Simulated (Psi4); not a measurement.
# wB97M-V/6-31G(d) (spherical functions) run of CH5BClNO (SMILES NB(Cl)CO)

Aim: the vertical singlet–triplet gap of CH5BClNO at wB97M-V/6-31G* (spherical functions), from 2 runs. 

The calculation is run with Psi4 1.11.

3 further runs of the same task are left out: 2 that didn't finish, 1 set aside as unsound or not needed.

### Step 1. Starting point

CH5BClNO has 10 atoms, charge 0, and is taken as a singlet. As SMILES, `NB(Cl)CO`. The shape is that of a PBE0-D4/def2-TZVP optimisation. This is a higher conformer, about 10 kJ/mol above the lowest found by a separate search.

Bond lengths: N1–B2 1.386 Å, B2–Cl3 1.784 Å, B2–C4 1.577 Å, C4–O5 1.413 Å, N1–H6 1.005 Å, N1–H7 1.006 Å, C4–H8 1.096 Å, C4–H9 1.105 Å, O5–H10 0.962 Å. Some angles: N1–B2–Cl3 118.3°, N1–B2–C4 123.5°, Cl3–B2–C4 118.2°, B2–C4–O5 116.0°, B2–N1–H6 123.2°, B2–N1–H7 122.4°, B2–C4–H8 109.8°, B2–C4–H9 107.4°, O5–C4–H8 107.3°, O5–C4–H9 110.4°.

### Step 2. A single-point energy at wB97M-V/6-31G(d) (spherical functions)

ch5bclno.xyz

```xyz
10
CH5BClNO
N     -1.481300     0.770100     0.263800
B     -0.131200     0.458300     0.272600
Cl     0.978400     1.531400     1.166200
C      0.484800    -0.764800    -0.509200
O      1.724500    -1.243900    -0.030200
H     -1.860400     1.585400     0.713900
H     -2.164100     0.196600    -0.201200
H     -0.217400    -1.606600    -0.495200
H      0.570000    -0.469000    -1.570200
H      2.179800    -0.508700     0.392200
```

ch5bclno_ase.py

```python
import numpy as np
from ase.calculators.psi4 import Psi4
from ase.io import read

mol = read('ch5bclno.xyz')
calc = Psi4(atoms=mol, method='wb97m-v', basis='6-31G*', memory='1600MB', num_threads=1, charge=0, multiplicity=1, label='psi4-calc')
calc.psi4.set_options({'puream': True, 'e_convergence': 1e-09, 'd_convergence': 1e-08, 'scf_type': 'pk', 'dft_radial_points': 99, 'dft_spherical_points': 590})
mol.calc = calc

print(f'energy: {mol.get_potential_energy():.6f} eV')
```

On the command line:

```
$ python ch5bclno_ase.py
```

psi4-calc.dat, cut to the lines that bear on the results:

```text
[...]
  Running in c1 symmetry.
[...]
  Nuclear repulsion =  209.056385076964602
[...]
  Multiplicity = 1
[...]
  Nalpha       = 24
  Nbeta        = 24
[...]
    Number of basis functions: 84
[...]
   @RKS iter   1:  -655.89019736394437   -4.55598e-01   8.01277e-03 ADIIS/DIIS
[...]
   @RKS iter  12:  -656.09352455322642   -8.52651e-12   9.58268e-09 DIIS
[...]
    Orbital Energies [Eh]
    ---------------------
    Doubly Occupied:
       1A   -101.853477     2A    -19.328156     3A    -14.530632
       4A    -10.373911     5A     -9.634547     6A     -7.337203
       7A     -7.332255     8A     -7.331645     9A     -6.944027
      10A     -1.131502    11A     -1.016556    12A     -0.943944
      13A     -0.794386    14A     -0.645940    15A     -0.639610
      16A     -0.589043    17A     -0.545710    18A     -0.532956
      19A     -0.484490    20A     -0.452603    21A     -0.419035
      22A     -0.403898    23A     -0.392802    24A     -0.353593
[...]
  @RKS Final Energy:  -656.09352455322642
   => Energetics <=
    Nuclear Repulsion Energy =            209.0563850769646024
    One-Electron Energy =               -1316.7787459044609477
    Two-Electron Energy =                 492.2890191222510907
    DFT Exchange-Correlation Energy =     -40.8527514597879673
    Empirical Dispersion Energy =           0.0000000000000000
    VV10 Nonlocal Energy =                  0.1925686118066942
    Total Energy =                       -656.0935245532264162
[...]
 Multipole Moments:
 ------------------------------------------------------------------------------------
     Multipole            Electronic (a.u.)      Nuclear  (a.u.)        Total (a.u.)
 ------------------------------------------------------------------------------------
 L = 1.  Multiply by 2.5417464519 to convert [e a0] to [Debye]
 Dipole X            :          2.1621205           -3.4884773           -1.3263568
 Dipole Y            :          4.2302320           -3.7968638            0.4333682
 Dipole Z            :          3.3805027           -3.6204540           -0.2399513
 Magnitude           :                                                    1.4158414
[...]
```

Standard output:

```text
energy: -17853.214165 eV
```

It took 2.5 min on 1 thread of Intel Xeon 6975P-C (Granite Rapids), shared host; peak memory 1.1 GiB.

### Step 3. The triplet, same level

ch5bclno.in

```
memory 1.6 GB

molecule system {
  0 3
  N     -2.79925131     1.45527809     0.49850975
  B     -0.24793207     0.86606148     0.51513934
  Cl     1.84890804     2.89392659     2.20379861
  C      0.91613923    -1.44526254    -0.96224854
  O      3.25883270    -2.35063033    -0.05706973
  H     -3.51564648     2.99597180     1.34907548
  H     -4.08955631     0.37152016    -0.38021290
  H     -0.41082646    -3.03603399    -0.93579238
  H      1.07714389    -0.88628155    -2.96724796
  H      4.11922501    -0.96130368     0.74115059
  units bohr
  symmetry c1
}

set basis 6-31G*
set reference uks
set puream true
set e_convergence 1e-09
set d_convergence 1e-08
set scf_type pk
set dft_radial_points 99
set dft_spherical_points 590
set maxiter 100

result, w = energy('wb97m-v', return_wfn=True)
```

On the command line:

```
$ psi4 -i ch5bclno.in -o ch5bclno.out -n 1
```

ch5bclno.out, cut to the lines that bear on the results:

```text
[...]
  Running in c1 symmetry.
[...]
  Nuclear repulsion =  209.056385068828888
[...]
  Multiplicity = 3
[...]
  Nalpha       = 25
  Nbeta        = 23
[...]
    Number of basis functions: 84
[...]
   @UKS iter   1:  -655.64091730673829   -2.06318e-01   7.50509e-03 DIIS/ADIIS
[...]
   @UKS iter  25:  -655.84280967345285   -1.56888e-11   7.77807e-09 DIIS
[...]
   @S^2 Observed:                2.005192353E+00
[...]
    Orbital Energies [Eh]
    ---------------------
    Alpha Occupied:
       1A   -101.833312     2A    -19.389850     3A    -14.564274
       4A    -10.398694     5A     -9.612177     6A     -7.314285
       7A     -7.311568     8A     -7.309659     9A     -6.865326
      10A     -1.179173    11A     -1.042126    12A     -0.920273
      13A     -0.814875    14A     -0.666446    15A     -0.654786
      16A     -0.614998    17A     -0.565715    18A     -0.555112
      19A     -0.486025    20A     -0.472602    21A     -0.427242
      22A     -0.409382    23A     -0.404351    24A     -0.389517
      25A     -0.123331
    Alpha Virtual:
[...]
  @UKS Final Energy:  -655.84280967345285
   => Energetics <=
    Nuclear Repulsion Energy =            209.0563850688288881
    One-Electron Energy =               -1316.5604915489357154
    Two-Electron Energy =                 492.2808703384300770
    DFT Exchange-Correlation Energy =     -40.8115574871368523
    Empirical Dispersion Energy =           0.0000000000000000
    VV10 Nonlocal Energy =                  0.1919839553607665
    Total Energy =                       -655.8428096734528481
[...]
 Multipole Moments:
 ------------------------------------------------------------------------------------
     Multipole            Electronic (a.u.)      Nuclear  (a.u.)        Total (a.u.)
 ------------------------------------------------------------------------------------
 L = 1.  Multiply by 2.5417464519 to convert [e a0] to [Debye]
 Dipole X            :          2.1675895           -3.4884773           -1.3208878
 Dipole Y            :          3.8182019           -3.7968638            0.0213380
 Dipole Z            :          3.0547422           -3.6204540           -0.5657118
 Magnitude           :                                                    1.4370907
[...]
```

Wall time 5.2 min (1 thread of Intel Xeon 6975P-C (Granite Rapids), shared host); peak memory 1.1 GiB.

### Step 4. Outcome

Level: wB97M-V/6-31G* (spherical functions).

| quantity | value |
| --- | --- |
| singlet: total energy | -656.09352 Eh |
| singlet: dipole moment | 3.60 D |
| singlet: HOMO energy | -9.62 eV |
| singlet: LUMO energy | 2.80 eV |
| singlet: HOMO–LUMO gap | 12.42 eV |
| triplet: total energy | -655.84281 Eh |
| triplet: dipole moment | 3.65 D |
| triplet: HOMO energy (highest over α and β) | -3.36 eV |
| triplet: ⟨S²⟩ | 2.005 |
| vertical energy of the triplet above the singlet | 6.822 eV |

In words: At this shape the triplet lies 6.82 eV (157 kcal/mol) above the singlet.
